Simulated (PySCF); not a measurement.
**C₅H₅Br: a tour of settings**

Aim: see how C₅H₅Br (`BrC1C=CC=C1`) answers to the choice of functional, basis, grid and SCF options, and what happens with inputs that are wrong on purpose.

Computed with PySCF 2.14.0, with density-fitted response routines of our own, on a single molecule in the gas phase. Atoms count from 0, in the outputs and in this text.

## Step 1: The starting structure

11 atoms, charge 0, multiplicity 1; geometry from: GFN2-xTB.

Bonds of the start (Å): Br0–C1 1.97, C1–C2 1.49, C2–C3 1.34, C3–C4 1.45, C4–C5 1.34, C5–C1 1.49, C1–H6 1.09, C2–H7 1.07, C3–H8 1.07, C4–H9 1.07, C5–H10 1.07.

## Step 2: J couplings: BP86/6-311G**

What the job is given:

```
{"job": {"kind": "j", "xc": "BP86", "basis": "6-311G**"}, "charge": 0, "multiplicity": 1}
Br    -0.958444    -2.141931    -1.313821
C     -0.493987    -0.926348     0.166622
C     -1.103579     0.421019    -0.033818
C     -0.126493     1.331965    -0.099369
C      1.161776     0.669842     0.037146
C      0.971719    -0.645527     0.187022
H     -0.851126    -1.435134     1.063889
H     -2.163645     0.571315    -0.111736
H     -0.243838     2.391748    -0.232966
H      2.104865     1.184428     0.012370
H      1.708176    -1.418706     0.298698
```

Method: BP86/6-311G** indirect spin-spin coupling, non-relativistic, gas phase.

Run with:

```sh
$ OMP_NUM_THREADS=1 python probes_run.py task.json out
```

This one command runs all jobs of the session in turn.

Standard output:

```text
coarse grid: 45592 points
cycle   1  E = -2767.8421212988  dE = -2.781e+00  |g| = 2.213e+00  |ddm| = 3.047e+00
cycle   2  E = -2767.7343024149  dE =  1.078e-01  |g| = 1.221e+00  |ddm| = 1.134e+00
cycle   3  E = -2767.7531392942  dE = -1.884e-02  |g| = 9.007e-01  |ddm| = 1.495e+00
cycle   4  E = -2767.9103126310  dE = -1.572e-01  |g| = 2.919e-01  |ddm| = 1.017e+00
cycle   5  E = -2767.9329301639  dE = -2.262e-02  |g| = 1.023e-01  |ddm| = 3.109e-01
cycle   6  E = -2767.9352203528  dE = -2.290e-03  |g| = 4.199e-02  |ddm| = 1.138e-01
cycle   7  E = -2767.9356380697  dE = -4.177e-04  |g| = 1.618e-02  |ddm| = 4.979e-02
cycle   8  E = -2767.9357029473  dE = -6.488e-05  |g| = 7.661e-04  |ddm| = 1.526e-02
cycle   9  E = -2767.9357030339  dE = -8.664e-08  |g| = 2.478e-04  |ddm| = 1.161e-03
final grid: 95976 points
cycle  10  E = -2767.9357366036  dE = -2.404e-08  |g| = 3.161e-04  |ddm| = 1.832e-03
cycle  11  E = -2767.9357365848  dE =  1.872e-08  |g| = 4.404e-04  |ddm| = 9.757e-04
cycle  12  E = -2767.9357366281  dE = -4.324e-08  |g| = 7.447e-05  |ddm| = 5.511e-04
cycle  13  E = -2767.9357366291  dE = -1.060e-09  |g| = 1.836e-05  |ddm| = 6.899e-05
cycle  14  E = -2767.9357366292  dE = -7.140e-11  |g| = 4.638e-06  |ddm| = 1.733e-05
converged SCF energy = -2767.9357366292

Indirect spin-spin couplings (Hz)
  i      j    bonds     total        FC       PSO       DSO        SD
  1 C    2 C    1     34.589    36.020    -1.774     0.343         -
  1 C    3 C    2      9.011     9.133    -0.182     0.059         -
  1 C    4 C    2      9.014     9.137    -0.183     0.059         -
  1 C    5 C    1     34.570    35.996    -1.769     0.343         -
  1 C    6 H    1    132.352   130.995    -0.164     1.520         -
  1 C    7 H    2      6.930     7.032    -0.085    -0.017         -
  1 C    8 H    3     11.277    11.350     0.330    -0.403         -
  1 C    9 H    3     11.263    11.335     0.330    -0.402         -
  1 C   10 H    2      6.930     7.030    -0.084    -0.017         -
  2 C    3 C    1     64.330    72.686    -8.600     0.244         -
  2 C    4 C    2      4.821     4.839    -0.033     0.015         -
  2 C    5 C    2      4.526     4.997    -0.518     0.047         -
  2 C    6 H    2     -1.038    -1.091    -0.019     0.072         -
  2 C    7 H    1    152.097   150.847     0.191     1.060         -
  2 C    8 H    2      4.761     6.237    -1.044    -0.432         -
  2 C    9 H    3      6.372     6.595     0.299    -0.522         -
  2 C   10 H    3      4.730     4.890     0.303    -0.464         -
  3 C    4 C    1     42.196    44.481    -2.532     0.247         -
  3 C    5 C    2      4.824     4.843    -0.034     0.015         -
  3 C    6 H    3      2.580     2.777     0.116    -0.313         -
  3 C    7 H    2      5.726     7.122    -0.953    -0.443         -
  3 C    8 H    1    142.146   140.959     0.276     0.911         -
  3 C    9 H    2      5.516     5.951    -0.126    -0.309         -
  3 C   10 H    3      9.111     9.325     0.302    -0.516         -
  4 C    5 C    1     64.338    72.696    -8.601     0.244         -
  4 C    6 H    3      2.553     2.750     0.116    -0.313         -
  4 C    7 H    3      9.105     9.318     0.302    -0.516         -
  4 C    8 H    2      5.515     5.949    -0.126    -0.309         -
  4 C    9 H    1    142.148   140.960     0.277     0.911         -
  4 C   10 H    2      5.728     7.123    -0.953    -0.443         -
  5 C    6 H    2     -1.068    -1.122    -0.018     0.072         -
  5 C    7 H    3      4.739     4.899     0.304    -0.464         -
  5 C    8 H    3      6.374     6.596     0.299    -0.522         -
  5 C    9 H    2      4.762     6.238    -1.044    -0.432         -
  5 C   10 H    1    152.138   150.888     0.190     1.060         -
  6 H    7 H    3      1.627     1.331     0.598    -0.302         -
  6 H    8 H    4     -0.872    -0.648     1.501    -1.725         -
  6 H    9 H    4     -0.875    -0.650     1.503    -1.727         -
  6 H   10 H    3      1.624     1.328     0.600    -0.304         -
  7 H    8 H    3      4.243     4.481     0.678    -0.915         -
  7 H    9 H    4      0.492     0.826     1.697    -2.031         -
  7 H   10 H    4      1.263     1.595     1.746    -2.077         -
  8 H    9 H    3      2.000     2.077     0.637    -0.715         -
  8 H   10 H    4      0.494     0.828     1.697    -2.030         -
  9 H   10 H    3      4.242     4.479     0.677    -0.915         -
```

Wall time 18 s (1 thread of Arm Neoverse V2, shared host).

The basis is not made for couplings: without tight functions at the nuclei these values are rough.

Couplings of 1 Hz or more, nine at most for each number of bonds, with means over like pairs (isotopes 13C, 1H):

```tsv
pair	bonds	J (Hz)	Fermi contact (Hz)	dihedral (°)
C2–H7	1	152.1	150.9	–
C3–H8	1	142.1	141.0	–
C1–H6	1	132.4	131.0	–
C2–C3	1	64.3	72.7	–
C3–C4	1	42.2	44.5	–
C1–C2	1	34.6	36.0	–
C1–C3	2	9.0	9.1	–
C1–H7	2	6.9	7.0	–
C3–H7	2	5.7	7.1	–
C3–H9	2	5.5	5.9	–
C2–C4	2	4.8	4.8	–
C2–H8	2	4.8	6.2	–
C2–C5	2	4.5	5.0	–
C2–H6	2	-1.1	-1.1	–
C1–H8	3	11.3	11.3	-180
C3–H10	3	9.1	9.3	179
C2–H9	3	6.4	6.6	180
C2–H10	3	4.7	4.9	-179
H7–H8	3	4.2	4.5	1
C3–H6	3	2.6	2.8	123
H8–H9	3	2.0	2.1	0
H6–H7	3	1.6	1.3	-58
H7–H10	4	1.3	1.6	–
```

The spin-dipole term was not solved, so all couplings lack that part.

The response was solved for the nuclei of C, H alone, so couplings that need other nuclei can be missing.

Quadrupole couplings from the field gradients of the same density:

```tsv
atom	isotope	eQq/h (MHz)	η
Br0	79Br	589.8	0.01
```

## Step 3: Shielding tensors: PBE0/aug-cc-pVDZ

Settings changed since step 2:

```diff
@@ -1,2 +1,2 @@
-{"job": {"kind": "j", "xc": "BP86", "basis": "6-311G**"}, "charge": 0, "multiplicity": 1}
+{"job": {"kind": "nmr", "xc": "PBE0", "basis": "aug-cc-pVDZ", "pop": false, "scf": {"diis": false, "max_cycle": 72}}, "charge": 0, "multiplicity": 1}
 Br    -0.958444    -2.141931    -1.313821
```

Level: GIAO PBE0/aug-cc-pVDZ NMR shielding, non-relativistic, gas phase.

Standard output:

```text
final grid: 95976 points
cycle   1  E = -2767.0923561017  dE = -8.172e-02  |g| = 3.135e-01  |ddm| = 1.089e+01
cycle   2  E = -2767.0891220685  dE =  3.234e-03  |g| = 3.429e-01  |ddm| = 2.632e+00
cycle   3  E = -2767.0705494156  dE =  1.857e-02  |g| = 4.319e-01  |ddm| = 2.211e+00
cycle   4  E = -2767.0138550773  dE =  5.669e-02  |g| = 6.189e-01  |ddm| = 2.824e+00
cycle   5  E = -2766.8325334482  dE =  1.813e-01  |g| = 1.036e+00  |ddm| = 4.103e+00
cycle   6  E = -2766.1723722334  dE =  6.602e-01  |g| = 1.776e+00  |ddm| = 6.450e+00
cycle   7  E = -2762.1677591477  dE =  4.005e+00  |g| = 4.503e+00  |ddm| = 1.553e+01
cycle   8  E = -2739.1667544596  dE =  2.300e+01  |g| = 7.598e+00  |ddm| = 4.174e+01
cycle   9  E = -2489.7535266645  dE =  2.494e+02  |g| = 1.902e+01  |ddm| = 4.795e+02
cycle  10  E = -2570.6155630354  dE = -8.086e+01  |g| = 7.963e+00  |ddm| = 1.778e+03
[... 52 cycles left out ...]
cycle  63  E = -2190.6775285929  dE =  3.535e+02  |g| = 1.955e+01  |ddm| = 2.672e+03
cycle  64  E = -2544.2203859360  dE = -3.535e+02  |g| = 6.685e+00  |ddm| = 2.672e+03
cycle  65  E = -2190.6775285929  dE =  3.535e+02  |g| = 1.955e+01  |ddm| = 2.672e+03
cycle  66  E = -2544.2203859361  dE = -3.535e+02  |g| = 6.685e+00  |ddm| = 2.672e+03
cycle  67  E = -2190.6775285929  dE =  3.535e+02  |g| = 1.955e+01  |ddm| = 2.672e+03
cycle  68  E = -2544.2203859361  dE = -3.535e+02  |g| = 6.685e+00  |ddm| = 2.672e+03
cycle  69  E = -2190.6775285929  dE =  3.535e+02  |g| = 1.955e+01  |ddm| = 2.672e+03
cycle  70  E = -2544.2203859361  dE = -3.535e+02  |g| = 6.685e+00  |ddm| = 2.672e+03
cycle  71  E = -2190.6775285929  dE =  3.535e+02  |g| = 1.955e+01  |ddm| = 2.672e+03
cycle  72  E = -2544.2203859361  dE = -3.535e+02  |g| = 6.685e+00  |ddm| = 2.672e+03
SCF not converged, last energy = -2544.2203859361
```

It took 60 s on 1 thread of Arm Neoverse V2, shared host; peak memory 0.7 GiB.

**What went wrong.** The SCF swings between two densities 353.54 Eh apart: plain iteration without DIIS overshoots. Cure: turn DIIS on. Numbers printed on the way are no properties of the molecule.

## Step 4: Shielding tensors: mPW1PW91/pcSseg-1

Settings changed since step 3:

```diff
@@ -1,2 +1,2 @@
-{"job": {"kind": "nmr", "xc": "PBE0", "basis": "aug-cc-pVDZ", "pop": false, "scf": {"diis": false, "max_cycle": 72}}, "charge": 0, "multiplicity": 1}
+{"job": {"kind": "nmr", "xc": "mPW1PW91", "basis": "pcSseg-1", "pop": true}, "charge": 0, "multiplicity": 1}
 Br    -0.958444    -2.141931    -1.313821
```

Method: GIAO mPW1PW91/pcSseg-1 NMR shielding, non-relativistic, gas phase.

Standard output:

```text
coarse grid: 45592 points
cycle   1  E = -2767.4640487440  dE = -2.698e-01  |g| = 7.351e-01  |ddm| = 3.180e+00
cycle   2  E = -2767.4656665591  dE = -1.618e-03  |g| = 4.663e-01  |ddm| = 6.345e-01
cycle   3  E = -2767.4936724896  dE = -2.801e-02  |g| = 1.564e-01  |ddm| = 4.791e-01
cycle   4  E = -2767.4989284987  dE = -5.256e-03  |g| = 6.264e-02  |ddm| = 1.973e-01
cycle   5  E = -2767.4999060242  dE = -9.775e-04  |g| = 1.195e-02  |ddm| = 5.830e-02
cycle   6  E = -2767.4999409535  dE = -3.493e-05  |g| = 2.216e-03  |ddm| = 1.325e-02
cycle   7  E = -2767.4999420295  dE = -1.076e-06  |g| = 1.195e-03  |ddm| = 3.390e-03
final grid: 95976 points
cycle   8  E = -2767.4999167733  dE =  3.790e-07  |g| = 1.752e-03  |ddm| = 2.793e-03
cycle   9  E = -2767.4999157971  dE =  9.762e-07  |g| = 2.647e-03  |ddm| = 4.004e-03
cycle  10  E = -2767.4999175002  dE = -1.703e-06  |g| = 1.873e-04  |ddm| = 2.495e-03
cycle  11  E = -2767.4999175090  dE = -8.771e-09  |g| = 2.067e-05  |ddm| = 1.531e-04
cycle  12  E = -2767.4999175091  dE = -1.110e-10  |g| = 4.783e-06  |ddm| = 2.892e-05
converged SCF energy = -2767.4999175091

GIAO shielding tensors (ppm)
atom      isotropic    diamagn.    paramagn.     s11        s22        s33       span
  0 Br    2218.474    3121.602    -903.129   1653.609   1883.517   3118.295   1464.686
  1 C      125.363     245.367    -120.004     98.333    136.918    140.838     42.504
  2 C       38.164     251.808    -213.643    -66.364     37.538    143.319    209.684
  3 C       46.800     251.479    -204.679    -59.019     53.905    145.514    204.533
  4 C       46.888     251.475    -204.587    -58.888     53.994    145.558    204.446
  5 C       38.087     251.818    -213.731    -66.516     37.530    143.246    209.762
  6 H       26.890      28.365      -1.475     21.370     24.592     34.708     13.339
  7 H       25.177      30.722      -5.545     22.665     24.410     28.458      5.793
  8 H       25.114      30.431      -5.317     23.583     23.826     27.933      4.350
  9 H       25.117      30.430      -5.313     23.585     23.827     27.938      4.353
 10 H       25.174      30.723      -5.549     22.660     24.397     28.466      5.805
```

It took 14 s on 1 thread of Arm Neoverse V2, shared host; peak memory 0.73 GiB.

The references, computed at this level on geometries of the same kind, shield at (ppm): 1H TMS 31.77, 13C TMS 186.1. Their shielding less the atom's gives the shift. The references are single molecules in the gas phase. Atoms listed in one row are averaged.

```tsv
atoms	environment	σ (ppm)	δ (ppm)
C2, C5	alkene CH	38.1	147.9
C3, C4	alkene CH	46.8	139.2
C1	allylic sp3 CH bonded to Br	125.4	60.7
H8, H9	hydrogen on an alkene CH	25.12	6.65
H7, H10	hydrogen on an alkene CH	25.18	6.59
H6	hydrogen on an allylic sp3 CH bonded to Br	26.89	4.88
Br0	bromine bonded to C	2218	–
```

Charges from the same density, by scheme (e):

```tsv
atoms	Mulliken	IAO	Hirshfeld	ESP fit
Br0	-0.11	-0.05	-0.05	-0.08
C1	-0.25	-0.15	-0.01	-0.19
C2, C5	-0.04	-0.16	-0.06	-0.20
C3, C4	-0.07	-0.15	-0.05	-0.07
```

Mayer bond orders: Br0–C1 0.99, C1–C2 0.99, C2–C3 1.76, C3–C4 1.08, C4–C5 1.76, C5–C1 0.99.

Ring of atoms C1, C2, C3, C4, C5: NICS(0) -0.8, NICS(1) -4.0, NICS(1)zz -6.0 ppm (means of both faces).

(Part 1 of 2 ends here.)
